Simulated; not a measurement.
# Cd3Ru: from a guess to a relaxed structure

The task: take a trial cell of Cd3Ru to zero force and stress.

Computed with an electronic-structure code (DFT PBE, scalar-relativistic, plane waves, PAW, unless a step's input says otherwise).

**1. The system as given**

The structure is tetragonal, space group P4/mmm (No. 123). Conventional cell: a = 4.296 Å, b = 4.296 Å, c = 3.926 Å, α = 90.00°, β = 90.00°, γ = 90.00°. Around Cd (site symmetry mmm) lie 8 Cd at 2.91 to 3.04 Å and 4 Ru at 2.91 Å. Cd (site symmetry 4/mmm) has 8 Cd at 2.91 Å and 4 Ru at 3.04 Å in its first shell of neighbours. Ru (site symmetry 4/mmm) has 12 Cd at 2.91 to 3.04 Å in its first shell of neighbours.

Coordinates:

```
Cd Ru
1.0
     4.29564    0.00000    0.00000
     0.00000    4.29564    0.00000
     0.00000    0.00000    3.92624
Cd Ru
3 1
Direct
  0.00000 0.50000 0.50000
  0.50000 0.00000 0.50000
  0.50000 0.50000 0.00000
  0.00000 0.00000 0.00000
```

Recipe of the guess: species swapped into a database cell of SnPd3 (P4/mmm, No. 123), with Ru on the Sn sites and Cd on the Pd sites. The dimensions are guesses.

**2. The guess as it stands, on a coarse mesh**

File input.yaml:

```yaml
crystal:
  lattice:
    - [4.2956431, 0.0, 0.0]
    - [0.0, 4.2956431, 0.0]
    - [0.0, 0.0, 3.92623877]
  atoms:
    - { symbol: Cd, position: [0.0, 0.5, 0.5] }
    - { symbol: Cd, position: [0.5, 0.0, 0.5] }
    - { symbol: Cd, position: [0.5, 0.5, 0.0] }
    - { symbol: Ru, position: [0.0, 0.0, 0.0] }
basis:
  ecutwfc: 420
kpoints:
  mp_grid: { grid: [4, 4, 4] }
hamiltonian:
  xc: pbe
scf:
  occupations: { method: gaussian, width: 0.1 }
  lower_state_search: "off"
output:
  forces: true
  stress: true
  eigenvalues: true
```

On the command line:

```sh
$ dft run input.yaml --threads 1 --pin off --max-ram 2560MiB --backend cpu --events-out ev --progress --plain --runs-dir out
```

The log of the run, shortened:

```text
Warning: RAYON_NUM_THREADS=1 ignored (pool sized by the plan → 1); use --threads N
[...]
Pseudopotentials: kind: paw
Pseudopotential: Cd, paw, valence charge 20, recommended cutoff 420 eV (normal), Cd.paw
Pseudopotential: Ru, paw, valence charge 16, recommended cutoff 420 eV (normal), Ru.paw
Functional definition: PBE
[...]
Crystal: 4 atoms, lattice volume = 72.449 Å³
Basis set: ecut = 420 eV, 1421 PW (Γ), exchange–correlation on 60×60×54 points (8 copies of the dense FFT grid, shifted against one another)
Bands: 46, of which v1, the nominal top of the filled ones, is band 38 counted from 1 (37 counted from 0)
Symmetry: 16 space group operations
Space group: P4/mmm (ITA 123), of the structure as read, at distance tolerance 4.2e-5 Å
[...]
SCF converged after 7 iterations
Free energy (F): -30641.343536 eV
[...]
E sigma→0 (E₀):  -30641.339078 eV
Entropy (-TS):   -0.008915 eV (-2.229 meV/atom)
Fermi energy:    17.345026 eV
[...]
--- Forces (eV/Å), atoms counted from 1 ---
  atom   1  Cd     0.00000000    -0.00000000     0.00000000
  atom   2  Cd    -0.00000000     0.00000000     0.00000000
  atom   3  Cd     0.00000000    -0.00000000     0.00000000
  atom   4  Ru     0.00000000     0.00000000     0.00000000
[...]
--- Stress (GPa, compression-positive) ---
        0.614631       0.000000       0.000000
        0.000000       0.614631       0.000000
        0.000000       0.000000       4.569581
  P = ⅓ Tr σ = 1.9329 GPa (19.329 kbar)
--- Band table (eV; the first three rows and the last of 18) ---
[...]
```

It took 2.1 s on 1 thread of AMD EPYC 7B13 (Zen 3), shared host; peak memory 0.41 GiB.

The probe gives pressure 1.9 GPa, largest force 0.00 eV/Å, gap on this mesh none (metal). The relaxation goes to the converged mesh at once.

**3. Spin check on a coarse mesh**

Changes to input.yaml since step 2:

```diff
@@ -9,3 +9,3 @@
     - { symbol: Cd, position: [0.5, 0.5, 0.0] }
-    - { symbol: Ru, position: [0.0, 0.0, 0.0] }
+    - { symbol: Ru, position: [0.0, 0.0, 0.0], spin: 1.0 }
 basis:
@@ -23 +23,4 @@
   eigenvalues: true
+  populations: true
+magnetization:
+  spin_polarized: true
```

On the command line:

```sh
$ dft run input.yaml --threads 1 --pin off --max-ram 2560MiB --backend cpu --events-out ev --progress --plain --runs-dir out
```

The log of the run, shortened:

```text
[...]
SCF converged after 17 iterations
Magnetization: 0.0750 μB (38.0375 up, 37.9625 down)
Absolute magnetization: 0.0904 μB (∫|ρ↑−ρ↓|, with the PAW one-centre terms)
Spin contamination: 0.0008 ħ² per cell (⟨S²⟩ above its minimum at these occupations)
[...]
        0.674293       0.000000       0.000000
        0.000000       0.674293       0.000000
        0.000000       0.000000       4.487126
  P = ⅓ Tr σ = 1.9452 GPa (19.452 kbar)
--- Band table (eV; the first three rows and the last of 36) ---
[...]
--- Löwdin populations: 4 sites ---
  site symbol       q [e]    m [muB]
     0     Cd     19.2102    -0.0009
     1     Cd     19.2102    -0.0009
     2     Cd     19.2541     0.0015
     3     Ru     16.9972     0.0821
  spilling = 0.017479 (of n_electrons = 76.000000)
```

It took 8.4 s on 1 thread of AMD EPYC 7B13 (Zen 3), shared host; peak memory 0.45 GiB.

Per atom:

| atom | moment in the atom's sphere (μB) | Löwdin electrons |
| --- | --- | --- |
| Cd1 | 0.00 | 19.21 |
| Cd2 | 0.00 | 19.21 |
| Cd3 | 0.00 | 19.25 |
| Ru4 | 0.08 | 17.00 |

The Löwdin counts miss 1.33 of the 76 electrons, which the atomic orbitals do not span, so they are no charges.

The same cell is solved with trial moments on Ru. The largest site moment that stays is 0.08 μB and the cell's total 0.07 μB. The workflow keeps spin only above 0.25 μB on a site, so the next run goes without spin.

(Continued in part 2 of 3.)
